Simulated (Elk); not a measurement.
# MgSc: the cost of one run

Computed with Elk 11.2.3 (patched build) (DFT PBEsol, all-electron APW+lo and all-electron LAPW, scalar-relativistic unless said, unless a step's input says otherwise).

## 1. The starting structure

It takes space group Pm-3m (No. 221, cubic). Conventional cell: a = 3.596 Å, b = 3.596 Å, c = 3.596 Å, α = 90.00°, β = 90.00°, γ = 90.00°. Mg (site symmetry m-3m) is surrounded by 8 Sc at 3.11 Å. Around Sc (site symmetry m-3m) lie 8 Mg at 3.11 Å.

Coordinates:

```xyz
2
Lattice="3.5965 0.0000 0.0000 0.0000 3.5965 0.0000 0.0000 0.0000 3.5965" Properties=species:S:1:pos:R:3 pbc="T T T"
Mg    0.0000    0.0000    0.0000
Sc    1.7982    1.7982    1.7982
```

Cartesian axes are those of the input's lattice vectors. The structure goes back to a database entry.

## 2. Reference run, ground state, Elk

elk.in

```
tasks
  0

xctype
  22

rgkmax
  7.5

gmaxvr
  14.0

lmaxapw
  9

lmaxo
  7

lmaxi
  2

nrmtscf
  1.5

lradstp
  4

nempty
  5

epspot
  1e-06

epsengy
  0.0001

maxscl
  150

swidth
  0.002

sppath
  './'

avec
  6.79630786417 0.00000000000 0.00000000000
  0.00000000000 6.79630786417 0.00000000000
  0.00000000000 0.00000000000 6.79630786417

atoms
  2
  'Mg.in'
  1
  0.000000000000 0.000000000000 0.000000000000   0.000 0.000 0.000
  'Sc.in'
  1
  0.500000000000 0.500000000000 0.500000000000   0.000 0.000 0.000

ngridk
  8 8 8
```

The species files are Elk's own, with muffin-tin radii of Sc 2.4, Mg 2.2 bohr and local orbitals added for Mg d.

Run with:

```sh
OMP_NUM_THREADS=1 elk
```

**Question.** How long does this run take on 1 thread of Arm Neoverse N1, shared host, and how much memory does it need?

About 15 s, with a peak of 0.06 GiB.
